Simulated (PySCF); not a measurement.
# TcO(OH)₂: doublet, from a T-shaped (ligand arrangement 1) start

Aim: relax TcO(OH)₂ as a doublet from a hand-made T-shaped (ligand arrangement 1) geometry, check by its vibrations whether the end is a minimum, and collect its spectrum and constants.

Program: PySCF 2.14.0. Level of theory: B3LYP, basis Tc def2-SVP with ECP28, O def2-SVP, H def2-SVP, scalar-relativistic core potentials, no spin–orbit coupling, density fitting. These are calculated values, not measurements.

## 1. Where the work starts

6 atoms, charge 0, spin multiplicity 2.

Bond lengths: Tc1–O2 1.770 Å, Tc1–O3 1.910 Å, Tc1–O4 1.910 Å, O3–H5 0.960 Å, O4–H6 0.960 Å. Angles: O2–Tc1–O3 88.0°, O2–Tc1–O4 88.0°, O3–Tc1–O4 176.0°, Tc1–O3–H5 130.0°, Tc1–O4–H6 130.0°.

```xyz
6
charge 0 multiplicity 2
Tc    0.0000    0.0000   -0.2056
O     0.0000    0.0000    1.5644
O     1.9088    0.0000   -0.1389
O    -1.9088    0.0000   -0.1389
H     2.5255   -0.7354   -0.1174
H    -2.5255    0.7354   -0.1174
```

## 2. Relaxing the doublet from the T-shaped (ligand arrangement 1) start

The steps below are one call of a driver around PySCF. For each, scf.py gives the equivalent set-up of the SCF; relaxations use the driver's own optimiser. Before each start the driver seeks the lowest SCF state from one or more starting densities and follows internal instabilities, so scf.py alone need not reach the same state.

The program finds C2 symmetry in the start, which this walk keeps.

Contents of scf.py:

```python
from pyscf import gto, scf, dft
mol = gto.M(atom='''
Tc     0.000000     0.000000    -0.205648
O      0.000000     0.000000     1.564352
O      1.908800    -0.000000    -0.138948
O     -1.908800     0.000000    -0.138948
H      2.525500    -0.735400    -0.117448
H     -2.525500     0.735400    -0.117448''',
    basis={'Tc': 'def2-SVP', 'O': 'def2-SVP', 'H': 'def2-SVP'},
    ecp={'Tc': 'def2-SVP'},
    charge=0, spin=1)
mf = dft.UKS(mol, xc='B3LYP')
mf.grids.atom_grid = (50, 194)
aux = {'Tc': 'def2-universal-JKFIT', 'O': 'def2-universal-JKFIT', 'H': 'def2-universal-JKFIT'}
mf = mf.density_fit(auxbasis=aux)
mf.kernel()
```

Energy and gradient, step by step:

| step | energy (Eh) | change (kJ/mol) | largest symmetric gradient (Eh/bohr) |
| --- | --- | --- | --- |
| 0 | -307.476943 | 0.00 | 0.14182 |
| 1 | -307.514256 | -97.97 | 0.04397 |
| 2 | -307.531667 | -143.68 | 0.04485 |
| 3 | -307.543949 | -175.93 | 0.02183 |
| 4 | -307.553462 | -200.90 | 0.02314 |
| 5 | -307.557803 | -212.30 | 0.00824 |
| 6 | -307.559208 | -215.99 | 0.00774 |
| 7 | -307.559416 | -216.53 | 0.00620 |
| 8 | -307.559520 | -216.81 | 0.00326 |
| 9 | -307.559605 | -217.03 | 0.00169 |
| 10 | -307.559691 | -217.26 | 0.00935 |
| 11 | -307.560081 | -218.28 | 0.00246 |
| 12 | -307.560531 | -219.46 | 0.01020 |
| 13 | -307.560869 | -220.35 | 0.00108 |
| 14 | -307.561158 | -221.11 | 0.00399 |
| 15 | -307.561244 | -221.33 | 0.00639 |
| 16 | -307.561372 | -221.67 | 0.00396 |
| 17 | -307.561575 | -222.20 | 0.00285 |
| 18 | -307.561757 | -222.68 | 0.00142 |
| 19 | -307.561809 | -222.82 | 0.00043 |
| 20 | -307.561805 | -222.81 | 0.00141 |
| 21 | -307.561814 | -222.83 | 0.00022 |
| 22 | -307.561814 | -222.83 | 0.00005 |

The walk needed 40 s of wall time on 4 threads, shared host.

It settles in C2 symmetry, 222.8 kJ/mol below the start, after 22 steps: O–H 0.968 Å (×2), Tc–O 1.645 Å, Tc–O 1.864 Å (×2); H–O–Tc 126.6° (×2), O–Tc–O 114.5°, O–Tc–O 122.8° (×2).

## 3. Hessian and properties

On the finer grid the gradient is checked again; gradients at displacements of ±0.01 bohr then give force constants and infrared intensities.

scf.py: that of step 2 with these lines changed.

```diff
@@ -3,6 +3,6 @@
-Tc     0.000000     0.000000    -0.205648
-O      0.000000     0.000000     1.564352
-O      1.908800    -0.000000    -0.138948
-O     -1.908800     0.000000    -0.138948
-H      2.525500    -0.735400    -0.117448
-H     -2.525500     0.735400    -0.117448''',
+Tc     0.000000     0.000000     0.061081
+O      0.000000     0.000000     1.705587
+O      1.565174     0.087119    -0.948075
+O     -1.565174    -0.087119    -0.948075
+H      1.946836    -0.622796    -1.485039
+H     -1.946836     0.622796    -1.485039''',
@@ -13 +13 @@
-mf.grids.atom_grid = (50, 194)
+mf.grids.atom_grid = (75, 302)
```

The driver hands on the density of the step before, so the log starts near convergence.

SCF at the final geometry:

```text
init E= -307.561780170275
[... the frontier-level lines of each cycle are left out ...]
cycle= 1 E= -307.561780170591  delta_E= -3.16e-10  |g|= 1.14e-05  |ddm|= 5.31e-05
cycle= 2 E= -307.561780170381  delta_E= 2.11e-10  |g|= 3.66e-05  |ddm|= 5.25e-05
cycle= 3 E= -307.56178017093  delta_E= -5.5e-10  |g|= 6.14e-06  |ddm|= 2.48e-05
cycle= 4 E= -307.561780171026  delta_E= -9.55e-11  |g|= 4.24e-06  |ddm|= 1.73e-05
Extra cycle  E= -307.56178017119  delta_E= -1.64e-10  |g|= 4.7e-06  |ddm|= 3.65e-05
converged SCF energy = -307.56178017119  <S^2> = 0.75570356  2S+1 = 2.0056954
```

The whole step took 48 s.

Geometry: C2; O–H 0.968 Å (×2), Tc–O 1.645 Å, Tc–O 1.864 Å (×2); H–O–Tc 126.6° (×2), O–Tc–O 114.5°, O–Tc–O 122.8° (×2).

Modes, for the most abundant isotopes:

```tsv
symmetry	ω (cm⁻¹)	IR (km/mol)	μ (u)
b	117	3.3	3.46
a	173	1.3	3.95
b	223	8.6	9.20
b	329	88.7	1.45
a	362	124	1.25
b	551	330	1.36
a	597	66.1	1.28
a	705	46.7	4.63
b	729	78.6	4.65
a	1064	185	17.86
b	3807	213	1.07
a	3811	127	1.07
```

Every mode is real; the point is a minimum.

Properties at this point:

```yaml
Dipole_moment: 2.58 D
Highest_occupied_level: -6.24 eV
Lowest_empty_level: -3.15 eV
Rotational_constants: 0.2079, 0.1937, 0.1015 cm⁻¹
Zero-point_energy: 74.6 kJ/mol
Principal_polarisabilities: 35.7, 45.1, 47.1 bohr³
Atomisation_energy_without_zero-point_energy: 2221 kJ/mol
Principal_traceless_quadrupole_moments_about_the_centre_of_mass: -7.12, -0.84, 7.96 D Å
Entropy_at_298.15_K_and_1_bar_electronic_part_spin_only: 326.1 J/(mol K)
Heat_capacity_Cp_at_298.15_K: 87.1 J/(mol K)
Enthalpy_at_298.15_K_above_0_K: 18.21 kJ/mol
Rotational_symmetry_number: 2
Spin_squared_⟨S²⟩: 0.756
```

Charges (e) and bond orders:

| atom | Mulliken | Löwdin | polar tensor | spin (Mulliken) | Mayer order to Tc1 |
| --- | --- | --- | --- | --- | --- |
| Tc1 | 0.79 | 0.10 | 1.60 | 0.97 | – |
| O2 | -0.34 | -0.06 | -0.68 | -0.07 | 2.19 |
| O3,4 | -0.44 | -0.13 | -0.80 | 0.04 | 1.14 |
| H5,6 | 0.22 | 0.11 | 0.34 | 0.01 | 0.03 |

Outer orbital energies (eV). α occupied: -11.60, -10.99, -10.79, -9.54, -9.40, -9.12, -6.84, -6.49; empty: -3.14, -1.48, -1.04, 0.00. β occupied: -12.10, -11.47, -10.99, -10.18, -9.39, -9.37, -9.12, -6.24; empty: -3.15, -2.81, -1.18, -0.71.

Mulliken populations on Tc1 (outside its core potential): s 2.55, p 6.40, d 5.21, f 0.05.

## 4. Results

| quantity | value |
| --- | --- |
| minimum | doublet, C2 |
| geometry | O–H 0.968 Å (×2), Tc–O 1.645 Å, Tc–O 1.864 Å (×2); H–O–Tc 126.6° (×2), O–Tc–O 114.5°, O–Tc–O 122.8° (×2) |
| wavenumbers (cm⁻¹) | 117 (b), 173 (a), 223 (b), 329 (b), 362 (a), 551 (b), 597 (a), 705 (a), 729 (b), 1064 (a), 3807 (b), 3811 (a) |
| dipole moment | 2.58 D |
| highest occupied, lowest empty level (either spin) | -6.24, -3.15 eV |
| polar-tensor charge of Tc1 | +1.60 e |
| zero-point energy | 74.6 kJ/mol |
| entropy at 298.15 K | 326.1 J/(mol K) |
| atomisation energy (no zero-point energy) | 2221 kJ/mol |
| ⟨S²⟩ | 0.756 |

What this shows: The T-shaped (ligand arrangement 1) start keeps its C2 symmetry and ends in a minimum. The strongest infrared band lies at 551 cm⁻¹ (b). Most of the spin sits on Tc1 (Mulliken spin 0.97, against 1 for the whole molecule). Other starts or spin states, not run here, may lie lower. One determinant may miss the lowest occupation of an open d or f shell.

The search up to here took 1.7 min.
